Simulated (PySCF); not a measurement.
**MP2/def2-SVP (max memory mb 40) run of GeH2O2F2 (SMILES [OH][Ge]([OH])([F])[F])**

What is the vertical ionisation energy of GeH2O2F2 at MP2/def2-SVP (max memory mb 40)? Input form: a Python script.

Program for the calculation: PySCF 2.14.0.

### 1 The structure to begin with

The species is GeH2O2F2 (7 atoms), meant as a singlet with charge 0. As SMILES, `[OH][Ge]([OH])([F])[F]`. The shape is that of a PBE0-D4/def2-TZVP optimisation. This is one conformer, not always the lowest.

Bond lengths: O1–Ge2 1.732 Å, Ge2–O3 1.732 Å, Ge2–F4 1.716 Å, Ge2–F5 1.716 Å, O1–H6 0.961 Å, O3–H7 0.961 Å. Angles: O1–Ge2–O3 108.9°, O1–Ge2–F4 112.6°, O1–Ge2–F5 109.3°, O3–Ge2–F4 109.3°, O3–Ge2–F5 112.6°, F4–Ge2–F5 104.3°, Ge2–O1–H6 112.8°, Ge2–O3–H7 112.8°.

### 2 The energy at MP2/def2-SVP (max memory mb 40)

job.py reads:

```python
from pyscf import gto, mp

system = gto.M(
    atom='''
O     -1.202000     0.550200     0.958800
Ge    -0.006900    -0.013600    -0.161000
O      1.391200    -0.528200     0.722300
F     -0.573400    -1.311100    -1.130200
F      0.347300     1.232700    -1.285900
H     -1.781300     1.218200     0.581300
H      1.886500    -1.216300     0.269100
''',
    basis='def2-svp',
    max_memory=40,
    verbose=3,
)

mf = system.RHF()
mf.conv_tol = 1e-08
mf.direct_scf_tol = 1e-08
mf.max_cycle = 60
mf.kernel()

pt = mp.MP2(mf, frozen=13).run()
etot = pt.e_tot
print('E(%s) = %.9f' % ('MP2', etot))
```

On the command line:

```console
$ OMP_NUM_THREADS=1 python job.py
```

Standard output:

```text
converged SCF energy = -2424.72011472038

E(RMP2) = -2425.69121387401  E_corr = -0.971099153629117
E(SCS-RMP2) = -2425.6442355608  E_corr = -0.924120840413508
E(MP2) = -2425.691213874
```

Wall time 15 s (1 thread of Arm Neoverse N1, shared host); peak memory 0.22 GiB.

### 3 The doublet cation, same level

input.xyz reads:

```xyz
7
F2GeH2O2
O     -1.202000     0.550200     0.958800
Ge    -0.006900    -0.013600    -0.161000
O      1.391200    -0.528200     0.722300
F     -0.573400    -1.311100    -1.130200
F      0.347300     1.232700    -1.285900
H     -1.781300     1.218200     0.581300
H      1.886500    -1.216300     0.269100
```

calc.py reads:

```python
from pyscf import gto, scf, mp

molecule = gto.M(
    atom='input.xyz',
    basis='def2-svp',
    max_memory=40,
    spin=1,
    verbose=3,
    charge=1,
)

calc0 = scf.UHF(molecule)
calc0.max_cycle = 60
calc0.direct_scf_tol = 1e-10
calc0.conv_tol = 1e-08
calc0.kernel()

pt = mp.MP2(calc0, frozen=13).run()
energy = pt.e_tot
print('Final energy', energy)
```

On the command line:

```console
$ OMP_NUM_THREADS=1 python calc.py
```

Standard output:

```text
converged SCF energy = -2424.23847623616  <S^2> = 0.81438466  2S+1 = 2.0633804
E(UMP2) = -2425.21093421134  E_corr = -0.97245797518286
E(SCS-UMP2) = -2425.15998162434  E_corr = -0.921505388181449
Final energy -2425.2109342113413
```

It took 31 s on 1 thread of Arm Neoverse N1, shared host; peak memory 0.24 GiB.

### 4 Outcome

At MP2/def2-SVP (max memory mb 40), 13 core orbitals frozen:

```
                                                                  quantity           value
                                            singlet GeH2O2F2: total energy  -2425.69121 Eh
                    singlet GeH2O2F2: dipole moment (Hartree–Fock density)          0.17 D
                     singlet GeH2O2F2: HOMO energy (Hartree–Fock orbitals)       -14.95 eV
                     singlet GeH2O2F2: LUMO energy (Hartree–Fock orbitals)         3.15 eV
                   singlet GeH2O2F2: HOMO–LUMO gap (Hartree–Fock orbitals)        18.10 eV
            singlet GeH2O2F2: correlation energy (13 core orbitals frozen)      -971.1 mEh
                                              doublet cation: total energy  -2425.21093 Eh
doublet cation: HOMO energy (Hartree–Fock orbitals) (highest over α and β)       -17.07 eV
 doublet cation: LUMO energy (Hartree–Fock orbitals) (lowest over α and β)       -11.39 eV
              doublet cation: correlation energy (13 core orbitals frozen)      -972.5 mEh
                         doublet cation: ⟨S²⟩ of the reference determinant           0.814
                        vertical ionisation energy (to the doublet cation)       13.069 eV
```

Removing an electron at fixed nuclei costs 13.07 eV (301 kcal/mol).
